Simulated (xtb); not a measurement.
# AlCl2F (SMILES [F][Al]([Cl])[Cl]) at GFN2-xTB

We compute an optimisation with harmonic vibrations of AlCl2F. 

The calculation is run with xtb 6.7.1.

6 further runs of the same task are left out: 6 set aside as unsound or not needed.

### Step 1. The molecule

AlCl2F: 4 atoms, total charge 0, spin state singlet. SMILES: `[F][Al]([Cl])[Cl]`. The coordinates come from a PBE0-D4/def2-TZVP relaxation. The run starts from this shape.

Bond lengths: F1–Al2 1.633 Å, Al2–Cl3 2.065 Å, Al2–Cl4 2.065 Å. Angles: F1–Al2–Cl3 119.2°, F1–Al2–Cl4 119.2°, Cl3–Al2–Cl4 121.5°.

### Step 2. An optimisation with harmonic vibrations at GFN2-xTB

start.xyz

```xyz
4
AlCl2F
F      0.08742     0.38822     1.68235
Al     0.00480     0.02153     0.09360
Cl     1.22304    -1.46369    -0.66345
Cl    -1.31527     1.05393    -1.11251
```

Command:

```console
$ xtb start.xyz --ohess vtight --uhf 0 --gfn 2 > run.log 2> xtb.err
```

The program printed:

```text
* xtb version 6.7.1
[...]
          :  # basis functions                  34          :
[...]
          :  # electrons                        24          :
[...]
          :  Hamiltonian                  GFN2-xTB          :
[...]
          :  net charge                          0          :
          :  unpaired electrons                  0          :
[...]
   *** convergence criteria satisfied after 15 iterations ***
[...]
   *** GEOMETRY OPTIMIZATION CONVERGED AFTER 7 ITERATIONS ***
[...]
   *** convergence criteria satisfied after 3 iterations ***
[...]
         ::                     SUMMARY                     ::
         :::::::::::::::::::::::::::::::::::::::::::::::::::::
         :: total energy             -15.121273712364 Eh    ::
         :: gradient norm              0.000009471235 Eh/a0 ::
         :: HOMO-LUMO gap              4.692087643546 eV    ::
         ::.................................................::
         :: SCC energy               -15.159452332278 Eh    ::
         :: -> isotropic ES            0.055314888687 Eh    ::
         :: -> anisotropic ES          0.001946731570 Eh    ::
         :: -> anisotropic XC         -0.004141515345 Eh    ::
         :: -> dispersion             -0.002600798803 Eh    ::
         :: repulsion energy           0.038178619914 Eh    ::
         :: add. restraining           0.000000000000 Eh    ::
         :: total charge              -0.000000000000 e     ::
         :::::::::::::::::::::::::::::::::::::::::::::::::::::
[...]
        12        2.0000           -0.4582649             -12.4700 (HOMO)
        13                         -0.2858338              -7.7779 (LUMO)
[...]
     #   Z          covCN         q      C6AA      α(0)
     1   9 F        0.672    -0.243    11.704     4.038
     2  13 Al       2.210     0.426   125.093    25.082
     3  17 Cl       0.769    -0.092   101.834    15.437
     4  17 Cl       0.769    -0.092   101.834    15.437
[...]
     #   Z sym  total        # sym  WBO       # sym  WBO       # sym  WBO
 ---------------------------------------------------------------------------
     1   9 F    1.324 --     2 Al   1.223
     2  13 Al   3.979 --     3 Cl   1.378     4 Cl   1.378     1 F    1.223
     3  17 Cl   1.526 --     2 Al   1.378
     4  17 Cl   1.526 --     2 Al   1.378
 ---------------------------------------------------------------------------
[...]
molecular dipole:
                 x           y           z       tot (Debye)
 q only:       -0.023      -0.101      -0.437
   full:       -0.027      -0.121      -0.526       1.373
molecular quadrupole (traceless):
[...]
 projected vibrational frequencies (cm⁻¹)
eigval :       -0.00    -0.00    -0.00     0.00     0.00     0.00
eigval :      114.59   165.48   238.50   429.70   657.58   774.83
 reduced masses (amu)
   1: 32.89   2: 33.90   3: 27.41   4: 27.85   5: 30.02   6: 31.40   7: 31.13   8: 24.50
   9: 26.95  10: 31.89  11: 29.66  12: 23.04
 IR intensities (km·mol⁻¹)
   1:  0.19   2:  0.08   3:  0.22   4:  0.46   5:  0.04   6:  0.14   7:  4.59   8: 33.75
   9: 14.18  10:  0.39  11:120.72  12:120.39
[...]
         ::                  THERMODYNAMIC                  ::
         :::::::::::::::::::::::::::::::::::::::::::::::::::::
         :: total free energy         -15.145413721795 Eh   ::
         ::.................................................::
         :: total energy              -15.121273712367 Eh   ::
         :: zero point energy           0.005423602425 Eh   ::
         :: G(RRHO) w/o ZPVE           -0.029563611853 Eh   ::
         :: G(RRHO) contrib.           -0.024140009428 Eh   ::
         :::::::::::::::::::::::::::::::::::::::::::::::::::::
[...]
          | TOTAL ENERGY              -15.121273712367 Eh   |
          | TOTAL ENTHALPY            -15.109747986190 Eh   |
          | TOTAL FREE ENERGY         -15.145413721795 Eh   |
          | GRADIENT NORM               0.000009487261 Eh/α |
[...]
```

Standard error:

```text
normal termination of xtb
```

It also wrote xtbopt.xyz:

```text
4
 energy: -15.121273712364 gnorm: 0.000009471235 xtb: 6.7.1
F            0.08518617746797        0.37908778041247        1.64382991826308
Al           0.00166552264325        0.00759644716697        0.03317234690925
Cl           1.23098022128462       -1.45738210783462       -0.61304637276401
Cl          -1.31784192148310        1.07068788029010       -1.06396589235596
```

It took 0.39 s on 1 thread of AMD EPYC 7R43 (Zen 3), shared host.

### Step 3. Outcome

Level: GFN2-xTB.

| quantity | value |
| --- | --- |
| total energy at the end | -15.12127 Eh |
| dipole moment | 1.37 D |
| HOMO energy | -12.47 eV |
| LUMO energy | -7.78 eV |
| HOMO–LUMO gap | 4.69 eV |
| dispersion energy | -6.83 kJ/mol |
| mean polarisability (D4 model) | 60.0 bohr³ |
| lowest harmonic wavenumber | 115 cm⁻¹ |
| highest harmonic wavenumber | 775 cm⁻¹ |
| zero-point energy | 14.2 kJ/mol |

**Reading.** At the final geometry: Bond lengths: F1–Al2 1.655 Å, Al2–Cl3 2.019 Å, Al2–Cl4 2.019 Å. Angles: F1–Al2–Cl3 116.3°, F1–Al2–Cl4 116.3°, Cl3–Al2–Cl4 127.3°. All 6 modes are real, so the shape is a minimum at this level.
